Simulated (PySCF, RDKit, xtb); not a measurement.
**C2H3In: from the formula to a structure**

Task: start from the formula C2H3In, draw up candidate structures, narrow them down in stages, and characterise the one that lies lowest at 400 K.

The funnel: GFN2-xTB relaxations, single points with a density functional, relaxations at PBE0-D3(BJ)/def2-SVP, harmonic vibrations (at GFN2-xTB), and a last energy at a higher level. All values are calculated.

1 further run of the same task is left out (set aside as unsound or not needed).

## (1) Candidates

A program enumerates the bonding patterns with one Lewis structure each (two rings at most, one unusual centre or charged pair), with their diastereomers. O–O, O–halogen and N–halogen bonds and N–N–N chains are not drawn. That gives 10 candidates.

```csv
label,SMILES,spin
c035,[CH]1=[CH][InH]1,singlet
c041,C=[CH][In],singlet
c053,C#[C][InH2],singlet
c087,[C]1[CH2][InH]1,singlet
c153,C=[C-][InH+],singlet
c465,C=[CH][In],triplet
c553,[C]=[CH][InH2],singlet
c554,[C]1[CH2][InH]1,triplet
c761,[C]=[CH][InH2],triplet
c790,[CH-]1[CH2][In+]1,singlet
```

Candidates are built by distance geometry, with a force field where one applies, in up to four conformers (letters a to d). 6 starts with atoms placed at random are added, to find patterns that the rules miss.

## (2) First filter: tight binding

All 20 starts are relaxed the same way. One of them, c041a (enumerated, embedded by distance geometry and UFF), in full:

Contents of start.xyz:

```xyz
6
c041a
C     -2.100852    -2.094681    -2.362622
C     -2.648141    -1.429244    -3.384816
In    -3.555310     0.350744    -2.760914
H     -1.591245    -3.072400    -2.550362
H     -2.105000    -1.718906    -1.345126
H     -2.692274    -1.851150    -4.360510
```

Run with:

```
$ xtb start.xyz --gfn 2 --opt
```

Output, shortened:

```text
* xtb version 6.7.1
[...]
          :  # basis functions                  21          :
[...]
          :  # electrons                        14          :
[...]
          :  Hamiltonian                  GFN2-xTB          :
[...]
          :  net charge                          0          :
          :  unpaired electrons                  0          :
[...]
   *** convergence criteria satisfied after 11 iterations ***
[...]
   *** GEOMETRY OPTIMIZATION CONVERGED AFTER 9 ITERATIONS ***
[...]
   *** convergence criteria satisfied after 3 iterations ***
[...]
         ::                     SUMMARY                     ::
         :::::::::::::::::::::::::::::::::::::::::::::::::::::
         :: total energy              -6.971157511905 Eh    ::
         :: gradient norm              0.000210500856 Eh/a0 ::
         :: HOMO-LUMO gap              3.286179578272 eV    ::
         ::.................................................::
         :: SCC energy                -7.069878228194 Eh    ::
         :: -> isotropic ES            0.013114363975 Eh    ::
         :: -> anisotropic ES          0.005596885892 Eh    ::
         :: -> anisotropic XC          0.004942334378 Eh    ::
         :: -> dispersion             -0.003150772693 Eh    ::
         :: repulsion energy           0.098720716290 Eh    ::
         :: add. restraining           0.000000000000 Eh    ::
         :: total charge              -0.000000000000 e     ::
         :::::::::::::::::::::::::::::::::::::::::::::::::::::
[...]
         7        2.0000           -0.3103673              -8.4455 (HOMO)
         8                         -0.1896024              -5.1593 (LUMO)
[...]
          | TOTAL ENERGY               -6.971157511905 Eh   |
          | GRADIENT NORM               0.000210500856 Eh/α |
          | HOMO-LUMO GAP               3.286179578272 eV   |
           -------------------------------------------------
[...]
```

## (3) The minima found

20 of the 20 relaxations converged; the search merged 10 into others by its test of bonds and energy. 10 distinct structures remain:

```
label             start           SMILES after     spin  energy (kcal/mol)           note
 c986  random and drawn             C=[CH][In]  singlet                0.0               
c035a             drawn       [CH][CH].[InH] ‡  singlet               16.9     fell apart
 c995            random   [CH][C][In].[H][H] ‡  singlet               31.0     fell apart
 c268            random  [H]1[C][CH][H][In]1 ‡  singlet               34.9               
c087a  drawn and random        [CH2][C][InH] ‡  singlet               46.5  bonds changed
c553a             drawn            C#[C][InH2]  singlet               49.5  bonds changed
c465a             drawn        [CH2][CH][In] ‡  triplet               66.3               
c554a             drawn        [CH2][C][InH] ‡  triplet               84.1  bonds changed
c761b             drawn       [CH]1=[CH][InH]1  triplet               84.9  bonds changed
 c314            random        [CH][In][CH2] ‡  singlet              137.4
```

‡ marks the bonded skeleton alone, with all bonds drawn single: no Lewis structure was assigned that passes a check against the bond lengths.

GFN2-xTB has no spin polarisation, so it can't rank spin states and is rough for open shells.

## (4) Single points on the low minima

A choice of the minima (the low ones first, few conformers of a pattern, up to a cap) and the lowest that fell apart get a single point at r2SCAN-D4/def2-SVP on the tight-binding geometry, and one at HF/STO-3G for comparison. Some singlets are also tried as triplets at the same geometry (label ending in t). The first, c986:

Contents of start.xyz:

```xyz
6

C      0.844893     0.159800    -0.109789
C      0.069351    -0.910695     0.079279
In     0.942723     1.407435     1.828113
H     -0.410614    -1.090288     1.046978
H      1.268979     0.230644    -1.119200
H     -0.151653    -1.671805    -0.666961
```

Contents of input.py:

```python
# C=[CH][In]
from pyscf import gto, dft

system = gto.M(
    atom='start.xyz',
    verbose=3,
    ecp={'In': 'def2-svp'},
    charge=0,
    max_memory=3720,
    basis='def2-svp',
    spin=0,
)

mf = dft.RKS(system)
mf.xc = 'r2scan'
mf = mf.density_fit(auxbasis='def2-universal-jkfit')
mf.grids.level = 3
mf.conv_tol = 1e-09
mf.disp = 'd4'
mf.max_cycle = 100
mf.kernel()
if not mf.converged:
    mf = mf.newton().run(mf.mo_coeff, mf.mo_occ)

e_final = mf.e_tot
print(f'total energy: {e_final:.8f} hartree')
```

Run with:

```
$ OMP_NUM_THREADS=2 python input.py
```

Output:

```text
converged SCF energy = -268.065013924746
total energy: -268.06501392 hartree
```

Wall time 3.6 s (2 threads of Intel Xeon 6975P-C (Granite Rapids), shared host); peak memory 0.34 GiB.

Relative energies in kcal/mol, each column from its lowest structure that stays in one piece:

| label | SMILES | spin | GFN2-xTB | HF/STO-3G | r2SCAN-D4/def2-SVP |
| --- | --- | --- | --- | --- | --- |
| c986 | C=[CH][In] | singlet | 0.0 | 9.5 | 0.0 |
| c268 | [H]1[C][CH][H][In]1 ‡ | singlet | 34.9 | 92.6 | 39.7 |
| c553a | C#[C][InH2] | singlet | 49.5 | 0.0 | 42.5 |
| c035a | [CH][CH].[InH] ‡ | singlet | 16.9 | 85.5 | 46.4 |
| c986t | C=[CH][In] | triplet | – | – | 50.9 |
| c087a | [CH2][C][InH] ‡ | singlet | 46.5 | 107.8 | 73.5 |
| c268t | [H]1[C][CH][H][In]1 ‡ | triplet | – | – | 79.2 |
| c553at | C#[C][InH2] | triplet | – | – | 133.9 |

‡ marks the bonded skeleton alone, with all bonds drawn single: no Lewis structure was assigned that passes a check against the bond lengths.

## (5) Starts that the search flagged

The search flagged some starts as rearranged, broken or without a Lewis structure after GFN2-xTB; these are relaxed at r2SCAN-D4/def2-SVP instead (label ending in r). The first, c035ar:

Contents of input.py:

```python
# [CH]1=[CH][InH]1
from pyscf import gto, dft
from pyscf.geomopt.geometric_solver import kernel as optimise

mol = gto.M(
    atom=[
    ('C', (-2.743742, -2.564145, -2.805263)),
    ('C', (-1.734215, -1.982680, -2.229845)),
    ('In', (-2.886941, -0.564152, -3.139405)),
    ('H', (-3.325811, -3.494621, -3.015349)),
    ('H', (-0.781197, -2.039329, -1.657847)),
    ('H', (-3.354336, 0.834906, -3.920463)),
],
    verbose=3,
    max_memory=3720,
    ecp={'In': 'def2-svp'},
    charge=0,
    basis='def2-svp',
)

myscf = dft.RKS(mol, xc='r2scan')
myscf = myscf.density_fit(auxbasis='def2-universal-jkfit')
myscf.grids.level = 3
myscf.conv_tol = 1e-09
myscf.max_cycle = 100
myscf.disp = 'd4'
converged, mol_eq = optimise(myscf, maxsteps=120, convergence_set='GAU')
print('converged:', converged)
print(mol_eq.tostring())

myscf.reset(mol_eq)
mol = mol_eq
myscf.kernel()
if not myscf.converged:
    myscf = myscf.newton().run(myscf.mo_coeff, myscf.mo_occ)
e_final = myscf.e_tot
print('E(%s) = %.9f' % ('R2SCAN', e_final))
```

Run with:

```
$ OMP_NUM_THREADS=2 python input.py
```

Output:

```text
#|     Arguments passed to driver run_optimizer():      |#
convergence_set           GAU
maxiter                   120
----------------------------------------------------------
Custom engine selected.
Bonds will be generated from interatomic distances less than 1.20 times sum of covalent radii
18 internal coordinates being used (instead of 18 Cartesians)
Internal coordinate system (atoms numbered from 1):
Distance 1-2
Distance 1-3
Distance 1-4
Distance 2-3
Distance 2-5
Distance 3-6
Angle 2-1-4
Angle 3-1-4
Angle 1-2-5
Angle 3-2-5
Angle 1-3-6
Angle 2-3-6
Out-of-Plane 1-2-3-4
Out-of-Plane 2-1-3-5
Out-of-Plane 3-1-2-6
Dihedral 3-1-2-5
Dihedral 4-1-2-3
Dihedral 4-1-2-5
Dihedral 2-1-3-6
Dihedral 4-1-3-2
Dihedral 4-1-3-6
Dihedral 1-2-3-6
Dihedral 5-2-3-1
Dihedral 5-2-3-6
Translation-X 1-6
Translation-Y 1-6
Translation-Z 1-6
Rotation-A 1-6
Rotation-B 1-6
Rotation-C 1-6
> ===== Optimization Info: ====
> Job type: Energy minimization
> Maximum number of optimization cycles: 120
> Initial / maximum trust radius (Angstrom): 0.100 / 0.300
> Convergence Criteria:
> Will converge when all 5 criteria are reached:
>  |Delta-E| < 1.00e-06
>  RMS-Grad  < 3.00e-04
>  Max-Grad  < 4.50e-04
>  RMS-Disp  < 1.20e-03
>  Max-Disp  < 1.80e-03
> === End Optimization Info ===

Geometry optimization cycle 1
Cartesian coordinates (Angstrom)
 Atom        New coordinates             dX        dY        dZ
   C  -2.743742  -2.564145  -2.805263    0.000000  0.000000  0.000000
   C  -1.734215  -1.982680  -2.229845    0.000000  0.000000  0.000000
  In  -2.886941  -0.564152  -3.139405    0.000000  0.000000  0.000000
   H  -3.325811  -3.494621  -3.015349    0.000000  0.000000  0.000000
   H  -0.781197  -2.039329  -1.657847    0.000000  0.000000  0.000000
   H  -3.354336   0.834906  -3.920463    0.000000 -0.000000  0.000000

WARN: Mole.unit (angstrom) is changed to Bohr

converged SCF energy = -267.955504489584
--------------- DFRKS_Scanner gradients ---------------
         x                y                z
0 C     0.0650947829     0.0485401523     0.0283084299
1 C    -0.0655162430    -0.0310172169    -0.0354945582
2 In     0.0097551236    -0.0410319531     0.0201435441
3 H    -0.0220918472     0.0019280728    -0.0112887252
4 H     0.0113391042     0.0204029174     0.0024069121
5 H     0.0014659909     0.0010894527    -0.0040478170
----------------------------------------------
cycle 1: E = -267.95550449  dE = -267.956  norm(grad) = 0.131466
Step    0 : Gradient = 5.367e-02/8.599e-02 (rms/max) Energy = -267.9555044896
Hessian Eigenvalues: 2.33435e-02 2.36030e-02 2.53318e-02 ... 3.18218e-01 3.22903e-01 6.42859e-01

Geometry optimization cycle 2
Cartesian coordinates (Angstrom)
 Atom        New coordinates             dX        dY        dZ
   C  -2.765365  -2.571280  -2.816309   -0.021623 -0.007135 -0.011046
   C  -1.726803  -1.961507  -2.234086    0.007412  0.021173 -0.004241
  In  -2.910664  -0.469271  -3.186734   -0.023723  0.094881 -0.047329
   H  -3.222090  -3.562192  -2.934496    0.103721 -0.067571  0.080853
   H  -0.819515  -2.166510  -1.653051   -0.038318 -0.127181  0.004796
   H  -3.384784   0.926364  -3.945261   -0.030448  0.091458 -0.024798
converged SCF energy = -267.971562779724
--------------- DFRKS_Scanner gradients ---------------
         x                y                z
0 C     0.0231376360    -0.0073482339     0.0106421288
1 C    -0.0085723916    -0.0235499402    -0.0010978627
2 In    -0.0088893126     0.0141235906    -0.0010260238
3 H    -0.0096372511     0.0071360720    -0.0051569267
4 H     0.0012734904     0.0122081528    -0.0021891710
5 H     0.0027041161    -0.0025573762    -0.0011808360
----------------------------------------------
cycle 2: E = -267.97156278  dE = -0.0160583  norm(grad) = 0.0441875
Step    1 : Displace = 1.020e-01/1.488e-01 (rms/max) Trust = 1.000e-01 (=) Grad = 1.804e-02/2.651e-02 (rms/max) E (change) = -267.9715627797 (-1.606e-02) Quality = 1.197
Hessian Eigenvalues: 2.30036e-02 2.35881e-02 2.49662e-02 ... 3.20162e-01 3.31148e-01 6.30249e-01

[... 9 lines left out ...]
converged SCF energy = -267.977094423331
[... 22 lines left out ...]
converged SCF energy = -267.978251137732
[... 22 lines left out ...]
converged SCF energy = -267.978347050669
[... 22 lines left out ...]
converged SCF energy = -267.978435649248
[... 22 lines left out ...]
converged SCF energy = -267.978516601099
[... 22 lines left out ...]
converged SCF energy = -267.978616449836
[... 22 lines left out ...]
converged SCF energy = -267.978741018353
[... 22 lines left out ...]
converged SCF energy = -267.978780505903
[... 11 lines left out ...]
Failed inverse iteration - checking coordinate system
[... 26 lines left out ...]
converged SCF energy = -267.978939696835
[... 22 lines left out ...]
converged SCF energy = -267.979025782628
[... 22 lines left out ...]
converged SCF energy = -267.979103117076
[... 22 lines left out ...]
converged SCF energy = -267.979044399993
[... 22 lines left out ...]
converged SCF energy = -267.979178976685
[... 22 lines left out ...]
converged SCF energy = -267.979203000466
[... 22 lines left out ...]
converged SCF energy = -267.979219962004
[... 22 lines left out ...]
converged SCF energy = -267.979223894778
[... 22 lines left out ...]
converged SCF energy = -267.979226034833
[... 22 lines left out ...]
converged SCF energy = -267.979227067017
[... 22 lines left out ...]
converged SCF energy = -267.979227916888
[... 13 lines left out ...]
Geometry optimization cycle 22
Cartesian coordinates (Angstrom)
 Atom        New coordinates             dX        dY        dZ
   C  -2.884808  -2.523116  -2.909377   -0.015685 -0.007698 -0.011505
   C  -1.819695  -2.033784  -2.281022   -0.016727 -0.017682 -0.009651
  In  -2.608078  -0.297969  -3.125905    0.005525  0.004932  0.002395
   H  -3.208419  -3.576761  -2.932194   -0.027143 -0.003566 -0.021883
   H  -0.980609  -2.353408  -1.648923   -0.016061 -0.011465 -0.008325
   H  -3.673755   0.649018  -4.018273   -0.024912 -0.037159 -0.011725
converged SCF energy = -267.979230084537
--------------- DFRKS_Scanner gradients ---------------
         x                y                z
0 C    -0.0004873713    -0.0002441668    -0.0002436374
1 C     0.0007592008     0.0002241116     0.0000455753
2 In    -0.0001406655     0.0001721444     0.0000244854
3 H     0.0000296078     0.0000744669     0.0000628871
4 H    -0.0001644323    -0.0000251304     0.0001142164
5 H     0.0000909945    -0.0000910502     0.0000477140
----------------------------------------------
cycle 22: E = -267.979230085  dE = -2.16765e-06  norm(grad) = 0.00105126
Step   21 : Displace = 1.819e-02/2.899e-02 (rms/max) Trust = 1.349e-01 (=) Grad = 4.292e-04/7.929e-04 (rms/max) E (change) = -267.9792300845 (-2.168e-06) Quality = 0.643
Eigenvalues below 1.0000e-05 (-3.5125e-04) - returning guess
Hessian Eigenvalues: 2.36226e-02 4.88668e-02 4.99984e-02 ... 3.33582e-01 3.38337e-01 5.65326e-01

Geometry optimization cycle 23
Cartesian coordinates (Angstrom)
 Atom        New coordinates             dX        dY        dZ
   C  -2.885901  -2.524418  -2.909480   -0.001093 -0.001302 -0.000103
   C  -1.821495  -2.035149  -2.280919   -0.001800 -0.001365  0.000102
  In  -2.608799  -0.299356  -3.126289   -0.000722 -0.001387 -0.000385
   H  -3.209231  -3.578229  -2.933119   -0.000812 -0.001468 -0.000925
   H  -0.981111  -2.354577  -1.650274   -0.000502 -0.001169 -0.001351
   H  -3.674373   0.648700  -4.018865   -0.000617 -0.000318 -0.000592
converged SCF energy = -267.979231247053
--------------- DFRKS_Scanner gradients ---------------
         x                y                z
0 C    -0.0000460969     0.0000300446    -0.0000252250
1 C     0.0001933757     0.0001173509    -0.0001686452
2 In    -0.0000141312    -0.0000456160     0.0001080591
3 H     0.0000200369     0.0000155874     0.0000578269
4 H    -0.0000682705    -0.0000294512     0.0001054196
5 H     0.0000013524     0.0000230190    -0.0000262861
----------------------------------------------
cycle 23: E = -267.979231247  dE = -1.16252e-06  norm(grad) = 0.00034508
Step   22 : Displace = 7.227e-04/1.126e-03 (rms/max) Trust = 1.349e-01 (=) Grad = 1.409e-04/2.821e-04 (rms/max) E (change) = -267.9792312471 (-1.163e-06) Quality = 1.002
Hessian Eigenvalues: 1.13065e-02 3.86377e-02 4.89768e-02 ... 3.34424e-01 3.40710e-01 6.71495e-01

Geometry optimization cycle 24
Cartesian coordinates (Angstrom)
 Atom        New coordinates             dX        dY        dZ
   C  -2.889090  -2.527939  -2.910196   -0.003189 -0.003521 -0.000716
   C  -1.825564  -2.038817  -2.280924   -0.004069 -0.003667 -0.000005
  In  -2.610941  -0.302684  -3.127648   -0.002141 -0.003328 -0.001359
   H  -3.212024  -3.581893  -2.935804   -0.002793 -0.003664 -0.002685
   H  -0.982596  -2.357755  -1.653403   -0.001485 -0.003178 -0.003129
   H  -3.675974   0.646497  -4.020007   -0.001601 -0.002203 -0.001141
converged SCF energy = -267.979231794922
--------------- DFRKS_Scanner gradients ---------------
         x                y                z
0 C     0.0003055135     0.0002040405     0.0001341371
1 C    -0.0002989662    -0.0000360257    -0.0001697014
2 In     0.0000200992    -0.0001049292     0.0000468216
3 H     0.0000081656    -0.0000297636     0.0000304659
4 H     0.0000550710     0.0000009451     0.0000313704
5 H    -0.0000050153     0.0000779351    -0.0000216162
----------------------------------------------
cycle 24: E = -267.979231795  dE = -5.47868e-07  norm(grad) = 0.000546363
Step   23 : Displace = 1.377e-03/2.252e-03 (rms/max) Trust = 1.908e-01 (+) Grad = 2.231e-04/3.911e-04 (rms/max) E (change) = -267.9792317949 (-5.479e-07) Quality = 0.375
Hessian Eigenvalues: 7.08689e-03 3.53895e-02 4.91209e-02 ... 3.34684e-01 3.41139e-01 7.40569e-01

Geometry optimization cycle 25
Cartesian coordinates (Angstrom)
 Atom        New coordinates             dX        dY        dZ
   C  -2.892492  -2.531593  -2.911430   -0.003402 -0.003654 -0.001234
   C  -1.829149  -2.042800  -2.281610   -0.003585 -0.003984 -0.000686
  In  -2.613105  -0.306192  -3.129066   -0.002164 -0.003508 -0.001418
   H  -3.215418  -3.585477  -2.938594   -0.003394 -0.003583 -0.002790
   H  -0.984665  -2.361579  -1.656116   -0.002069 -0.003824 -0.002713
   H  -3.678063   0.643383  -4.021151   -0.002089 -0.003113 -0.001144
converged SCF energy = -267.979231525832
--------------- DFRKS_Scanner gradients ---------------
         x                y                z
0 C     0.0002744166     0.0001508580     0.0001121673
1 C    -0.0003231525    -0.0000570778    -0.0000011481
2 In     0.0000368807    -0.0000966230    -0.0000106524
3 H     0.0000075504    -0.0000144184    -0.0000005466
4 H     0.0000929198     0.0000389171    -0.0000393937
5 H    -0.0000044065     0.0000911485    -0.0000085841
----------------------------------------------
cycle 25: E = -267.979231526  dE = 2.6909e-07  norm(grad) = 0.000499507
Step   24 : Displace = 8.667e-04/1.379e-03 (rms/max) Trust = 1.908e-01 (=) Grad = 2.039e-04/3.326e-04 (rms/max) E (change) = -267.9792315258 (+2.691e-07) Quality = -0.367
Hessian Eigenvalues: 7.08689e-03 3.53895e-02 4.91209e-02 ... 3.34684e-01 3.41139e-01 7.40569e-01
Converged! =D

converged: True
C          -2.89249186       -2.53159339       -2.91142953
C          -1.82914934       -2.04280045       -2.28161019
In         -2.61310480       -0.30619209       -3.12906584
H          -3.21541826       -3.58547664       -2.93859437
H          -0.98466491       -2.36157880       -1.65611575
H          -3.67806274        0.64338312       -4.02115083
converged SCF energy = -267.979231526654
E(R2SCAN) = -267.979231527
```

Run time: 74 s. Hardware: 2 threads of Intel Xeon 6975P-C (Granite Rapids), shared host; peak memory 0.7 GiB.

Energies at r2SCAN-D4/def2-SVP after that relaxation, from the lowest structure of the screen (which was not relaxed at this level):

```csv
label,SMILES,spin,energy (kcal/mol)
c035ar,[CH]1=[CH][InH]1,singlet,53.8
```

[end of part 1 of 3]
